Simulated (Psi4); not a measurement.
# InF3 (SMILES [F][In]([F])[F]): r2SCAN/def2-SVPD (core potential)

What is the vertical electron affinity of InF3 at r2SCAN/def2-SVPD (core potential)? 

The calculation is run with Psi4 1.11.

5 further runs of the same task are left out: 3 that didn't finish, 2 set aside as unsound or not needed.

**1. The system as given**

InF3: 4 atoms, total charge 0, spin state singlet. SMILES: `[F][In]([F])[F]`. The coordinates come from a PBE0-D4/def2-TZVP relaxation.

Bond lengths: F1–In2 1.918 Å, In2–F3 1.918 Å, In2–F4 1.918 Å. Angles: F1–In2–F3 120.0°, F1–In2–F4 120.0°, F3–In2–F4 120.0°.

**2. A single-point energy at r2SCAN/def2-SVPD (core potential)**

File calc.dat:

```
memory 1.6 GB

molecule {
  F
  In 1 R2
  F 2 R3 1 A3
  F 2 R4 1 A4 3 D4

  R2 = 1.91833
  R3 = 1.918333
  A3 = 120.00177
  R4 = 1.918329
  A4 = 119.98929
  D4 = -179.99862
  symmetry c1
}

set {
  puream               true
  e_convergence        1e-09
  d_convergence        1e-08
  scf_type             pk
  dft_radial_points    99
  dft_spherical_points 590
}

e_tot, wfn = energy('r2scan/def2-SVPD', return_wfn=True)
```

Command:

```sh
psi4 -i calc.dat -o calc.out -n 1
```

calc.out:

```text
[...]
    !!!  WARNING: ECP capability is in beta. Please check occupations closely.  !!!
[...]
  Running in c1 symmetry.
[...]
  Nuclear repulsion =  195.109733837552568
[...]
  Multiplicity = 1
[...]
  Nalpha       = 24
  Nbeta        = 24
[...]
    Number of basis functions: 101
[...]
   @RKS iter   1:  -489.21495177986719   -1.09907e+00   8.35520e-03 DIIS/ADIIS
[...]
   @RKS iter  11:  -489.46239428381114   -1.76215e-12   1.75575e-09 DIIS
[...]
    Orbital Energies [Eh]
    ---------------------
    Doubly Occupied:
       1A    -24.491766     2A    -24.491737     3A    -24.491680
       4A     -4.694128     5A     -3.106607     6A     -3.093711
       7A     -3.093690     8A     -1.099046     9A     -1.095055
      10A     -1.095040    11A     -0.795692    12A     -0.795679
      13A     -0.795126    14A     -0.781951    15A     -0.781947
      16A     -0.462637    17A     -0.404468    18A     -0.404452
      19A     -0.383700    20A     -0.366855    21A     -0.366811
      22A     -0.365497    23A     -0.360852    24A     -0.360824
[...]
  @RKS Final Energy:  -489.46239428381114
   => Energetics <=
    Nuclear Repulsion Energy =            195.1097338375525680
    One-Electron Energy =               -1142.0382519220031554
    Two-Electron Energy =                 505.5970382729415178
    DFT Exchange-Correlation Energy =     -48.1309144723020594
    Empirical Dispersion Energy =           0.0000000000000000
    VV10 Nonlocal Energy =                  0.0000000000000000
    Total Energy =                       -489.4623942838111361
[...]
 Multipole Moments:
 ------------------------------------------------------------------------------------
     Multipole            Electronic (a.u.)      Nuclear  (a.u.)        Total (a.u.)
 ------------------------------------------------------------------------------------
 L = 1.  Multiply by 2.5417464519 to convert [e a0] to [Debye]
 Dipole X            :          0.0003153           -0.0002794            0.0000358
 Dipole Y            :         -0.0013428            0.0014344            0.0000916
 Dipole Z            :          0.0022997           -0.0018032            0.0004966
 Magnitude           :                                                    0.0005062
[...]
```

It took 45 s on 1 thread of Intel Xeon at 2.70GHz, shared host; peak memory 0.75 GiB.

**3. The doublet anion: energy and forces at U-r2SCAN/def2-SVPD (core potential)**

File f3in.py:

```python
import psi4

psi4.set_memory('1600 MB')
psi4.set_num_threads(1)
psi4.core.set_output_file('run.log', False)

mol = psi4.geometry("""
-1 2
F     -1.305700    -0.375500     1.339800
In     0.013900    -0.015100    -0.005100
F      1.768100    -0.777100     0.143700
F     -0.421000     1.107400    -1.498700
symmetry c1
""")

psi4.set_options({
    'basis': 'def2-SVPD',
    'reference': 'uks',
    'puream': True,
    'e_convergence': 1e-09,
    'd_convergence': 1e-08,
    'scf_type': 'pk',
    'dft_radial_points': 99,
    'dft_spherical_points': 590,
    'maxiter': 200,
})

energy_value, wavefunction = psi4.gradient('r2scan', return_wfn=True)
psi4.oeprop(wavefunction, 'DIPOLE', 'LOWDIN_CHARGES', 'MAYER_INDICES')
print('gradient / Eh bohr^-1')
print(energy_value.np.round(6))
print(f'energy = {wavefunction.energy():.10f} Eh')
for k, v in sorted(psi4.core.scalar_variables().items()):
    print(f'{k:45s} {v:18.10f}')
```

Command:

```sh
python f3in.py
```

run.log:

```text
[...]
    !!!  WARNING: ECP capability is in beta. Please check occupations closely.  !!!
[...]
  Running in c1 symmetry.
[...]
  Nuclear repulsion =  195.109742762932797
[...]
  Multiplicity = 2
[...]
  Nalpha       = 25
  Nbeta        = 24
[...]
    Number of basis functions: 101
[...]
   @UKS iter   1:  -489.11299890301075   -1.01986e+00   1.00227e-02 ADIIS/DIIS
[...]
   @UKS iter  14:  -489.51851372088134   -1.08002e-12   3.30620e-09 DIIS
[...]
   @S^2 Observed:                7.522798243E-01
[...]
    Orbital Energies [Eh]
    ---------------------
    Alpha Occupied:
       1A    -24.260956     2A    -24.260812     3A    -24.260486
       4A     -4.425435     5A     -2.835403     6A     -2.826564
       7A     -2.826556     8A     -0.874536     9A     -0.870627
      10A     -0.870410    11A     -0.529994    12A     -0.529977
      13A     -0.529869    14A     -0.522784    15A     -0.522779
      16A     -0.241190    17A     -0.185846    18A     -0.185770
      19A     -0.165195    20A     -0.146630    21A     -0.146449
      22A     -0.146350    23A     -0.141517    24A     -0.141367
      25A      0.037768
    Alpha Virtual:
[...]
  @UKS Final Energy:  -489.51851372088134
   => Energetics <=
    Nuclear Repulsion Energy =            195.1097427629327967
    One-Electron Energy =               -1153.6179123913871081
    Two-Electron Energy =                 517.3743460951147881
    DFT Exchange-Correlation Energy =     -48.3846901875418425
    Empirical Dispersion Energy =           0.0000000000000000
    VV10 Nonlocal Energy =                  0.0000000000000000
    Total Energy =                       -489.5185137208813444
[...]
  -Total Gradient:
     Atom            X                  Y                   Z
    ------   -----------------  -----------------  -----------------
       1        0.040442984282     0.010894501891    -0.040984589503
       2       -0.000141716368     0.000178047235    -0.000185755771
       3       -0.053844102595     0.023615146217    -0.004921847377
       4        0.013511544704    -0.034731546647     0.046179310024
[...]
 Multipole Moments:
 ------------------------------------------------------------------------------------
     Multipole            Electronic (a.u.)      Nuclear  (a.u.)        Total (a.u.)
 ------------------------------------------------------------------------------------
 L = 1.  Multiply by 2.5417464519 to convert [e a0] to [Debye]
 Dipole X            :         -0.0021838           -0.0020948           -0.0042786
 Dipole Y            :         -0.0104198            0.0006983           -0.0097215
 Dipole Z            :          0.0171007            0.0006983            0.0177990
 Magnitude           :                                                    0.0207272
[...]
```

Standard output:

```text
gradient / Eh bohr^-1
[[ 0.040443  0.010895 -0.040985]
 [-0.000142  0.000178 -0.000186]
 [-0.053844  0.023615 -0.004922]
 [ 0.013512 -0.034732  0.046179]]
energy = -489.5185137209 Eh
CURRENT ENERGY                                   -489.5185137209
CURRENT REFERENCE ENERGY                         -489.5185137209
DD SOLVATION ENERGY                                 0.0000000000
DFT FUNCTIONAL TOTAL ENERGY                      -489.5185137209
DFT TOTAL ENERGY                                 -489.5185137209
DFT VV10 ENERGY                                     0.0000000000
DFT XC ENERGY                                     -48.3846901875
GRID ELECTRONS ALPHA                               25.0000027842
GRID ELECTRONS BETA                                24.0000027623
GRID ELECTRONS TOTAL                               49.0000055465
NUCLEAR REPULSION ENERGY                          195.1097427629
ONE-ELECTRON ENERGY                             -1153.6179123914
PCM POLARIZATION ENERGY                             0.0000000000
PE ENERGY                                           0.0000000000
SCF ITERATION ENERGY                             -489.5185137209
SCF ITERATIONS                                     14.0000000000
SCF TOTAL ENERGY                                 -489.5185137209
TWO-ELECTRON ENERGY                               517.3743460951
XC GRID RADIAL POINTS                              99.0000000000
XC GRID SPHERICAL POINTS                          590.0000000000
XC GRID TOTAL POINTS                           226846.0000000000
```

It took 87 s on 1 thread of Intel Xeon at 2.70GHz, shared host; peak memory 0.76 GiB.

**4. Outcome**

Level: r2SCAN/def2-SVPD (core potential).

| quantity | value |
| --- | --- |
| singlet InF3: total energy | -489.46239 Eh |
| singlet InF3: dipole moment | 0.00 D |
| singlet InF3: HOMO energy | -9.82 eV |
| singlet InF3: LUMO energy | -4.27 eV |
| singlet InF3: HOMO–LUMO gap | 5.55 eV |
| doublet anion: total energy | -489.51851 Eh |
| doublet anion: HOMO energy (highest over α and β) | 1.03 eV |
| doublet anion: LUMO energy (lowest over α and β) | 1.96 eV |
| doublet anion: ⟨S²⟩ | 0.752 |
| doublet anion: largest force on an atom | 3.051 eV/Å |
| vertical electron affinity (to the doublet anion) | 1.527 eV |

What this shows: At fixed nuclei the extra electron is bound by 1.53 eV (147 kJ/mol). The HOMO (doublet anion) lies at positive energy, 1.03 eV, as semi-local functionals often give for anions; only total energies tell whether the electron is bound.
